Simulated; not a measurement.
# GdB2 (AlB2 type): the equilibrium volume, part 3 of 3

Aim: the volume at which the pressure of GdB2 (AlB2 type) vanishes.

DFT r²SCAN, scalar-relativistic, plane waves, PAW (the target; the first runs use scalar-relativistic PBE). The steps go on from the part before.

### Step 4. Next volume: 12.443 Å³/atom, shape and atoms relaxed

The input, input.yaml:

```yaml
crystal:
  lattice:
    - [3.2920665447, 0.0, 0.0]
    - [-1.6460332723, 2.8510132586, 0.0]
    - [0.0, 0.0, 3.9771233378]
  atoms:
    - { symbol: Gd, position: [0.0, 0.0, 0.0], spin: 7.82 }
    - { symbol: B, position: [0.3333333333, 0.6666666667, 0.5] }
    - { symbol: B, position: [0.6666666667, 0.3333333333, 0.5] }
basis:
  ecutwfc: 500
  ecutrho_ratio: 4
kpoints:
  mp_grid: { grid: [12, 12, 8] }
hamiltonian:
  xc: r2scan
scf:
  occupations: { method: gaussian, width: 0.05 }
output:
  forces: true
  stress: true
  eigenvalues: true
  populations: true
magnetization:
  spin_polarized: true
relax:
  f_tol: 0.01
  max_steps: 40
  cell: { stress_tol: 0.1, fix: [volume] }
```

On the command line:

```bash
$ dft run input.yaml --threads 2 --pin off --max-ram 3072MiB --backend cpu --events-out ev --progress --plain --runs-dir out
```

Log:

```text
Warning: where an SCF of this run starts from atoms to list the orders of its open shells, Gd (site 0, from 0) starts with 6.64 μB on its 4f shell and 0.64 μB on its 5d shell, in the place of the 7.82 μB that the deck gives it: its open shells can hold no more by Hund's first rule. To start from spheres of the given moment, type scf.initial_density.shell_occupations: []
Warning: RAYON_NUM_THREADS=2 ignored (pool sized by the plan → 2); use --threads N
Gd: projections on atomic orbitals take those of the free atom [Kr 4d10] 4f7 5s2 5p6 5d1 6s2, of charge +0.00 (hamiltonian.pseudopotentials.projection_atoms); the dataset's partial waves leave at most 2.5e-4 of an orbital's norm unspanned inside its sphere
Engine: dft, x86_64-unknown-linux-gnu
Pseudopotentials: kind: paw
Pseudopotential: Gd, paw, valence charge 18, recommended cutoff 500 eV (meta_gga), Gd.paw
Pseudopotential: B, paw, valence charge 3, recommended cutoff 500 eV (meta_gga), B.paw
Functional definition: r2SCAN
  parameter k0 = 0.174
  parameter k1 = 0.065
  parameter a1 = 4.9479
  exchange = r2scan_x(k0 = k0, k1 = k1, a1 = a1)
  correlation = r2scan_c
Crystal: 3 atoms, lattice volume = 37.328 Å³
Basis set: ecut = 500 eV, 927 PW (Γ), exchange–correlation on 100×100×120 points (64 copies of the dense FFT grid, shifted against one another)
Bands: 20, of which v1, the nominal top of the filled ones, is band 12 counted from 1 (11 counted from 0)
Symmetry: 24 space group operations
Space group: P6/mmm (ITA 191), of the structure as read, at distance tolerance 3.3e-5 Å
Magnetic group: BNS 191.233 (UNI 1463), of the structure as read, at distance tolerance 3.3e-5 Å
k-points: 95 of 1152
Non-local potential: Gd, projectors of the file, l = 0: 3, l = 1: 2, l = 2: 2, l = 3: 3
Non-local potential: B, projectors of the file, l = 0: 2, l = 1: 2, l = 2: 1
PAW form: soft (Blöchl's): semilocal exchange-correlation on the pseudo side does not see the compensation charge
PAW frozen core: Gd, regenerated for the run's functional (the file was generated under x = pbe(κ = 0.804, μ = 0.2195149727645171), c = pbe(β = 0.06672455060314922))
PAW frozen core: B, regenerated for the run's functional (the file was generated under x = pbe(κ = 0.804, μ = 0.2195149727645171), c = pbe(β = 0.06672455060314922))
PAW one-centre angular grid: Gd, 2702 points (default); XC on 224 Gauss nodes
PAW one-centre angular grid: B, 302 points (default); XC on 160 Gauss nodes
Initial density: superposition of atomic densities (chi_scale 0.1, normalization cell, long waves kept (reshape's long-wave potential 0.00 eV rms))
Starting moments: Σ|m| = 7.82 μB on 1 of 3 sites
Initial wavefunctions: pseudopotential atomic-orbital guess
Functional: x = r2scan, c = r2scan; τ floored in thin density (d = 2e-4 eV/Å³)
SCF iter   1: F=—  HF=-9660.564213 eV  |F-HF|=—  |Δ(HF+E_count)|=         —  Δρ=6.65e-2 (↑2.57e-2 ↓6.65e-2)  dr2=3.76e0  dr2_τ=7.73e-2  dr2_m=2.75e-1  M=7.225 μB ∫|m|=7.264 μB  β_m=1.00  ethr=3.10e-3  ⟨swp⟩=5.9  Hψ=17292  notcnv=0
Mixer restart at iter 1: flushing history
preconditioner: auto → none  [metal: Δε(μ)=0.014 eV  Ē_g=12.671 eV  σ=0.050 eV  W_gap=0.15  n_scr=8 (ndim 8)  ℏωp=28.5 eV  f_vac=0.000  D(μ)=1.35/eV (n_scr^D=8)  sad-step TF]
SCF iter   2: F=—  HF=-9660.970500 eV  |F-HF|=—  |Δ(HF+E_count)|=   4.06e-1  Δρ=3.54e-2 (↑2.53e-2 ↓3.54e-2)  dr2=2.13e0  dr2_τ=4.36e-3  dr2_m=1.94e-2  M=7.209 μB ∫|m|=7.281 μB  β_m=1.00  ethr=3.10e-3  ⟨swp⟩=2.6  Hψ=8790  notcnv=0  defer=258  κ⁻¹=1.0e0(r=1)
SCF iter   3: F=—  HF=-9660.867649 eV  |F-HF|=—  |Δ(HF+E_count)|=   1.03e-1  Δρ=1.19e-2 (↑1.19e-2 ↓8.32e-3)  dr2=5.95e-2  dr2_τ=5.01e-3  dr2_m=1.49e-2  M=7.297 μB ∫|m|=7.398 μB  β_m=1.00  ethr=3.10e-3  ⟨swp⟩=3.6  Hψ=9127  notcnv=0  defer=256  κ⁻¹=7.4e-2(r=2)
SCF iter   4: F=—  HF=-9660.887641 eV  |F-HF|=—  |Δ(HF+E_count)|=   2.00e-2  Δρ=6.12e-3 (↑6.12e-3 ↓5.37e-3)  dr2=2.19e-2  dr2_τ=4.08e-4  dr2_m=1.17e-3  M=7.376 μB ∫|m|=7.474 μB  β_m=1.00  ethr=2.48e-4  ⟨swp⟩=2.2  Hψ=8814  notcnv=0  defer=311  κ⁻¹=5.7e-3(r=3)
SCF iter   5: F=—  HF=-9660.898450 eV  |F-HF|=—  |Δ(HF+E_count)|=   1.08e-2  Δρ=2.15e-3 (↑2.15e-3 ↓1.98e-3)  dr2=3.01e-3  dr2_τ=3.51e-5  dr2_m=8.05e-6  M=7.441 μB ∫|m|=7.546 μB  β_m=1.00  ethr=9.12e-5  ⟨swp⟩=2.1  Hψ=7270  notcnv=0  defer=311  κ⁻¹=7.7e-4(r=4)
SCF iter   6: F=—  HF=-9660.900177 eV  |F-HF|=—  |Δ(HF+E_count)|=   1.73e-3  Δρ=8.81e-4 (↑8.81e-4 ↓4.78e-4)  dr2=3.22e-4  dr2_τ=6.82e-6  dr2_m=4.11e-5  M=7.456 μB ∫|m|=7.562 μB  β_m=1.00  ethr=1.25e-5  ⟨swp⟩=2.0  Hψ=7159  notcnv=0  defer=309  κ⁻¹=1.2e-4(r=5)
SCF iter   7: F=—  HF=-9660.900224 eV  |F-HF|=—  |Δ(HF+E_count)|=   4.71e-5  Δρ=5.53e-4 (↑5.53e-4 ↓4.49e-4)  dr2=1.62e-4  dr2_τ=3.86e-6  dr2_m=3.41e-6  M=7.449 μB ∫|m|=7.555 μB  β_m=1.00  ethr=1.34e-6  ⟨swp⟩=2.5  Hψ=5991  notcnv=0  defer=309  κ⁻¹=1.7e-5(r=6)
SCF iter   8: F=—  HF=-9660.900514 eV  |F-HF|=—  |Δ(HF+E_count)|=   2.90e-4  Δρ=1.96e-4 (↑1.96e-4 ↓1.18e-4)  dr2=2.24e-5  dr2_τ=2.45e-7  dr2_m=8.34e-7  M=7.444 μB ∫|m|=7.550 μB  β_m=1.00  ethr=6.74e-7  ⟨swp⟩=2.0  Hψ=6770  notcnv=0  defer=309  κ⁻¹=2.2e-6(r=7)
SCF iter   9: F=—  HF=-9660.900541 eV  |F-HF|=—  |Δ(HF+E_count)|=   2.76e-5  Δρ=9.63e-5 (↑9.63e-5 ↓4.13e-5)  dr2=4.55e-6  dr2_τ=6.71e-8  dr2_m=3.80e-7  M=7.444 μB ∫|m|=7.550 μB  β_m=1.00  ethr=9.32e-8  ⟨swp⟩=2.0  Hψ=6015  notcnv=0  defer=309  κ⁻¹=2.3e-7(r=8)
SCF iter  10: F=—  HF=-9660.900538 eV  |F-HF|=—  |Δ(HF+E_count)|=   3.79e-6  Δρ=2.03e-5 (↑2.03e-5 ↓1.54e-5)  dr2=4.07e-7  dr2_τ=1.12e-8  dr2_m=8.35e-9  M=7.443 μB ∫|m|=7.549 μB  β_m=1.00  ethr=1.89e-8  ⟨swp⟩=2.0  Hψ=6019  notcnv=0  defer=309  κ⁻¹=4.3e-8(r=8)
SCF iter  11: F=—  HF=-9660.900539 eV  |F-HF|=—  |Δ(HF+E_count)|=   9.14e-7  Δρ=6.35e-6 (↑5.98e-6 ↓6.35e-6)  dr2=1.29e-8  dr2_τ=1.38e-9  dr2_m=2.80e-10  M=7.444 μB ∫|m|=7.549 μB  β_m=1.00  ethr=1.70e-9  ⟨swp⟩=2.0  Hψ=6030  notcnv=0  defer=309  κ⁻¹=3.1e-7(r=8)
SCF iter  12: F=—  HF=-9660.900539 eV  |F-HF|=—  |Δ(HF+E_count)|=   3.11e-7  Δρ=2.68e-6 (↑2.68e-6 ↓2.31e-6)  dr2=1.82e-9  dr2_τ=2.12e-10  dr2_m=1.72e-10  M=7.444 μB ∫|m|=7.549 μB  β_m=1.00  ethr=5.39e-11  ⟨swp⟩=2.0  Hψ=6078  notcnv=0  defer=309  κ⁻¹=1.0e-7(r=8)
SCF iter  13: F=-9660.900539 eV  HF=-9660.900539 eV  |F-HF|=3.83e-9  |Δ(HF+E_count)|=   1.19e-7  Δρ=1.92e-6 (↑1.92e-6 ↓1.91e-6)  dr2=4.52e-9  dr2_τ=2.69e-11  dr2_m=6.04e-11  M=7.444 μB ∫|m|=7.549 μB  ethr=7.59e-12  ⟨swp⟩=5.8  Hψ=15072  notcnv=0
the search or the solves at the SCF's close seem to have found levels that the self-consistency loop had missed (the run counts 1). By its estimate they hold under 1e-12 electrons; where the run keeps them, the occupations were computed again with them
SCF 1 converged in 13 iterations: F = -9660.900539 eV  dr2 = 4.52e-9
relax step   1: F+E_penalty+E_count = -9660.90053905 eV  Δ(F+E_penalty+E_count) = +0.000e0 eV  max|allowed force component| = 1.357e-16 eV/Å  Δτ_max = 0.0000 Å  P = -0.030 GPa  Ω = 37.328 Å³  fix = [volume]  reactions: volume -0.030 GPa  (13 SCF iters, dr2 threshold 1.00e-7 eV, accepted)
Initial density: handed on by an earlier stage of this run
Starting moments: Σ|m| = 7.82 μB on 1 of 3 sites; this step starts from the density that it was given
Initial wavefunctions: pseudopotential atomic-orbital guess (no wavefunctions were taken with the density)
iter 1 solved again at ethr=9.09e-9 eV; its pass at ethr=3.10e-3 eV (dr2=2.18e-6 eV) is discarded
SCF iter   1: F=—  HF=-9660.900539 eV  |F-HF|=—  |Δ(HF+E_count)|=         —  Δρ=1.10e-6 (↑6.97e-7 ↓1.10e-6)  dr2=2.84e-10  dr2_τ=3.78e-11  dr2_m=1.44e-10  M=7.444 μB ∫|m|=7.549 μB  β_m=1.00  ethr=9.09e-9  ⟨swp⟩=4.1  Hψ=29778  notcnv=0
preconditioner: auto → none  [metal: Δε(μ)=0.008 eV  Ē_g=13.042 eV  σ=0.050 eV  W_gap=0.09  n_scr=8 (ndim 8)  ℏωp=28.5 eV  f_vac=0.000  D(μ)=1.28/eV (n_scr^D=8)]
SCF iter   2: F=—  HF=-9660.900539 eV  |F-HF|=—  |Δ(HF+E_count)|=   7.06e-8  Δρ=1.31e-6 (↑1.31e-6 ↓4.15e-7)  dr2=6.25e-10  dr2_τ=1.30e-11  dr2_m=1.32e-10  M=7.444 μB ∫|m|=7.549 μB  β_m=1.00  ethr=1.18e-12  ⟨swp⟩=3.9  Hψ=8555  notcnv=0  κ⁻¹=1.0e0(r=1)
SCF iter   3: F=—  HF=-9660.900539 eV  |F-HF|=—  |Δ(HF+E_count)|=   2.77e-9  Δρ=1.18e-6 (↑1.18e-6 ↓4.41e-7)  dr2=6.33e-10  dr2_τ=8.76e-12  dr2_m=7.48e-11  M=7.444 μB ∫|m|=7.549 μB  β_m=1.00  ethr=1.18e-12  ⟨swp⟩=1.5  Hψ=3895  notcnv=0  κ⁻¹=5.6e-3(r=2)
SCF iter   4: F=—  HF=-9660.900539 eV  |F-HF|=—  |Δ(HF+E_count)|=   1.59e-8  Δρ=1.64e-6 (↑1.64e-6 ↓5.41e-7)  dr2=9.68e-10  dr2_τ=1.92e-11  dr2_m=2.40e-10  M=7.444 μB ∫|m|=7.549 μB  β_m=1.00  ethr=1.18e-12  ⟨swp⟩=2.0  Hψ=6039  notcnv=0  κ⁻¹=4.9e-3(r=3)
SCF iter   5: F=—  HF=-9660.900539 eV  |F-HF|=—  |Δ(HF+E_count)|=   2.90e-8  Δρ=7.41e-7 (↑7.41e-7 ↓2.24e-7)  dr2=1.81e-10  dr2_τ=3.26e-12  dr2_m=4.04e-11  M=7.444 μB ∫|m|=7.549 μB  β_m=1.00  ethr=1.18e-12  ⟨swp⟩=2.3  Hψ=6168  notcnv=0  κ⁻¹=1.0e-3(r=4)
SCF iter   6: F=—  HF=-9660.900539 eV  |F-HF|=—  |Δ(HF+E_count)|=   5.66e-9  Δρ=2.28e-7 (↑2.28e-7 ↓1.04e-7)  dr2=1.08e-11  dr2_τ=3.24e-13  dr2_m=4.29e-12  M=7.444 μB ∫|m|=7.549 μB  β_m=1.00  ethr=1.00e-12  ⟨swp⟩=2.0  Hψ=6041  notcnv=0  κ⁻¹=6.3e-4(r=5)
SCF iter   7: F=—  HF=-9660.900539 eV  |F-HF|=—  |Δ(HF+E_count)|=  2.42e-10  Δρ=8.73e-8 (↑8.73e-8 ↓4.61e-8)  dr2=2.00e-12  dr2_τ=4.58e-14  dr2_m=6.32e-13  M=7.444 μB ∫|m|=7.549 μB  β_m=1.00  ethr=1.00e-12  ⟨swp⟩=1.0  Hψ=3800  notcnv=0  κ⁻¹=2.5e-4(r=6)
SCF iter   8: F=-9660.900539 eV  HF=-9660.900539 eV  |F-HF|=3.64e-12  |Δ(HF+E_count)|=  6.00e-11  Δρ=1.16e-8 (↑1.16e-8 ↓1.06e-8)  dr2=5.76e-14  dr2_τ=4.20e-15  dr2_m=3.65e-15  M=7.444 μB ∫|m|=7.549 μB  ethr=1.00e-12  ⟨swp⟩=2.6  Hψ=10798  notcnv=0
SCF 2 converged in 8 iterations: F = -9660.900539 eV  dr2 = 5.76e-14
relax step   2: F+E_penalty+E_count = -9660.90053906 eV  Δ(F+E_penalty+E_count) = -2.656e-9 eV  max|allowed force component| = 1.727e-16 eV/Å  Δτ_max = 0.0000 Å  P = -0.029 GPa  Ω = 37.328 Å³  fix = [volume]  reactions: volume -0.029 GPa  stress off target by 5.85e-2 GPa on what of the cell is left free  SCF on the basis re-selected at this cell (its energy is not comparable with the rows above)  (8 SCF iters)
basis re-selected at this cell: Δ(F+E_penalty+E_count) = -2.656e-9 eV, ΔP = +0.000 GPa vs the last step (what re-selecting the basis moved, of the pressure what is left beyond the Pulay correction that the steps carried, after the strain that the cell walked since its last selection, with what the two solves' SCF thresholds leave and, on support functions, any second-order correction that the steps lacked; it is no measure of the basis error at this ecutwfc). This SCF's stress stands 5.85e-2 GPa from its target on what of the cell is left free (relax.cell.stress_tol is 1.00e-1 GPa) and its largest allowed force component is 1.73e-16 eV/Å (relax.f_tol is 1.00e-2 eV/Å): within both
SCF converged after 8 iterations
Stability not checked: this state was not tested for a lower state beside it, because the mixer in use, unlike msr1, does not test its closes by its own steps (another_mixer; see scf.mixing.algorithm and scf.lower_state_search)
Magnetization: 7.4435 μB (15.7218 up, 8.2782 down)
Absolute magnetization: 7.5495 μB (∫|ρ↑−ρ↓|, with the PAW one-centre terms)
Spin contamination: 0.0357 ħ² per cell (⟨S²⟩ above its minimum at these occupations)
Per-site moments (μB) at R_I (Å): [(7.110183317873988, 1.1347083177190826), (-0.018738455093599154, 0.7840286461231206), (-0.018738455093599105, 0.7840286461231206)]
Free energy (F): -9660.900539 eV
Harris-Foulkes:  -9660.900539 eV  (|F-HF|=3.64e-12)
Internal energy: -9660.898937 eV  (E = F + TS)
E sigma→0 (E₀):  -9660.899738 eV
Entropy (-TS):   -0.001602 eV (-0.534 meV/atom)
Fermi energy:    14.267263 eV
--- Per-component energies (eV) ---
  E_band       = 61.942217
  E_kinetic    = 503.346723
  E_local      = -1924.780248  (includes V_loc(G=0)·N_el)
  E_nonlocal   = 302.882128
  E_hartree    = 814.340652
  E_xc         = -291.037136
  E_vxc        = -368.701615  (∫ρ·V_xc dr)
  E_paw        = -6626.230693  (= ΣΔE_a)
  E_vpaw       = -98.481846  (= ΣTr[D̂ρ^β])
  E_aug_tail   = -0.000003  (compensation charges beyond the density's cutoff)
  E_vtau       = 18.995765  (kinetic-family band-sum trace: ∫τ·v_τ [+ j·A + Jᵃ·Aᵃ] dr)
  E_ewald      = -2439.722801
  E_core_change = 0.302441  (= ΣΔE_core)
  E_smearing   = -0.001602  (= −TS)
  E_closure    = 0.000000  (closes the sum)
  Σ components = -9660.900539   (vs F -9660.900539, Δ=0.00e0)
--- Forces (eV/Å), atoms counted from 1 ---
  atom   1  Gd    -0.00000000     0.00000000     0.00000000
  atom   2  B      0.00000000    -0.00000000     0.00000000
  atom   3  B     -0.00000000     0.00000000     0.00000000
  max |Σ_I F_I| component: 1.11e-16 eV/Å
--- Stress (GPa, compression-positive) ---
        0.000086      -0.000000       0.000000
       -0.000000       0.000086       0.000000
        0.000000       0.000000      -0.087707
  P = ⅓ Tr σ = -0.0292 GPa (-0.292 kbar)
--- Band table (eV; the first three rows and the last of 190) ---
  k-point 0 ↑: bands = ["-31.4933", "-8.3266", "-7.7405", "-7.7405", "2.8029", "9.9297", "9.9903", "10.1465", "10.1465", "10.1922", "10.1922", "10.2833", "12.7402", "13.0310", "13.5169", "13.5169", "19.2657", "19.2657", "19.9989", "20.1133"]
  k-point 1 ↑: bands = ["-31.4921", "-8.3743", "-7.7382", "-7.7382", "3.0107", "9.9299", "9.9696", "10.1330", "10.1330", "10.1983", "10.1983", "10.2833", "11.6130", "13.6531", "13.6531", "14.1018", "18.9258", "18.9258", "19.0676", "19.0676"]
  k-point 2 ↑: bands = ["-31.4893", "-8.4861", "-7.7325", "-7.7325", "3.5647", "9.8147", "9.9303", "10.1023", "10.1023", "10.2135", "10.2135", "10.2833", "10.4786", "14.0383", "14.0383", "15.2173", "18.0152", "18.0152", "18.1064", "18.1064"]
  k-point 94 ↓: bands = ["-27.5841", "-6.0152", "-6.0152", "-5.6202", "6.8644", "6.8644", "11.1394", "14.2474", "14.2474", "16.9779", "17.1837", "17.1837", "17.3058", "17.3058", "17.3281", "17.4187", "21.3590", "22.7252", "22.7252", "23.3062"]
--- Relaxed structure (1 steps of the walk, 1 accepted, 1 SCFs on fresh bases) ---
  F+E_penalty+E_count = -9660.90053906 eV   max|allowed force component| = 1.727e-16 eV/Å   (the final SCF, on the basis selected at the relaxed cell)
  cell:  # Å, volume = 37.3282 Å³
    - [3.2920665446659023, -2.886753358439035e-11, 0.0]
    - [-1.6460332723079512, 2.851013258643963, 0.0]
    - [0.0, 0.0, 3.9771233378]
  atoms:
    - { symbol: Gd, position: [0.0, 0.0, 0.0] }
    - { symbol: B, position: [0.3333333333333333, 0.6666666666666666, 0.49999999999999994] }
    - { symbol: B, position: [0.6666666666666666, 0.3333333333333333, 0.49999999999999994] }
--- Löwdin populations: 3 sites ---
  site symbol       q [e]    m [muB]
     0     Gd     17.3871     7.4557
     1      B      3.2934    -0.0059
     2      B      3.2934    -0.0059
  spilling = 0.001086 (of n_electrons = 24.000000)
```

Wall time 34 s (2 threads of Intel Xeon Platinum 8175M at 2.50GHz (Skylake/Cascade Lake), shared host); peak memory 0.6 GiB.

How the relaxation went:

```
step  energy from step 1 (meV/atom)  largest force component (eV/Å)  pressure (GPa)  volume (Å³/atom)
   1                            0.0                           0.000           -0.03            12.443
   2                            0.0                           0.000           -0.03            12.443
```

Step 1 is the start. Step 2 repeats the geometry before it on a plane-wave basis chosen anew for the final cell, which leaves the energy as it was. The run keeps the 24 symmetry operations that it found, so it can't reach a distortion that breaks them.

Result: volume 12.443 Å³/atom, pressure -0.03 GPa, metallic, moments in the atoms' spheres Gd 7.11 μB.

### Step 5. The way to zero pressure

```
step   level     mesh       relaxed  volume (Å³/atom)  pressure (GPa)
   2     PBE    6×6×6           all            12.362            0.04
   3  r²SCAN  12×12×8  shape, atoms            12.362            0.98
   4  r²SCAN  12×12×8  shape, atoms            12.443           -0.03
```

The cell before and after:

| cell as typed | before | after | change |
| --- | --- | --- | --- |
| a (Å) | 3.430 | 3.292 | -4.0 % |
| b (Å) | 3.430 | 3.292 | -4.0 % |
| c (Å) | 3.714 | 3.977 | +7.1 % |
| volume (Å³/atom) | 12.611 | 12.443 | -1.3 % |
| shortest distance (Å) | 1.980 | 1.901 | -4.0 % |
| space group | P6/mmm | P6/mmm | same |

### Step 6. Outcome

The summary covers parts 1 to 3. Changes of volume or cell count from the first structure of part 1.

| quantity | value |
| --- | --- |
| volume | 12.443 Å³/atom |
| pressure | -0.03 GPa |
| conventional cell | a = 3.292 Å, b = 3.292 Å, c = 3.977 Å, α = 90.00°, β = 90.00°, γ = 120.00° |
| gap on the mesh | none (metal) |
| spin moments in spheres | Gd 7.11 μB |

**Reading.** From the first run shown, the volume went from 12.61 to 12.44 Å³/atom (-1.3 %) in 3 runs, where the pressure is zero within 0.03 GPa. No U acts on the 4f shell, so its levels can lie too near the Fermi level. Spin–orbit coupling is left out, though the cell holds Gd; it splits the 4f levels.
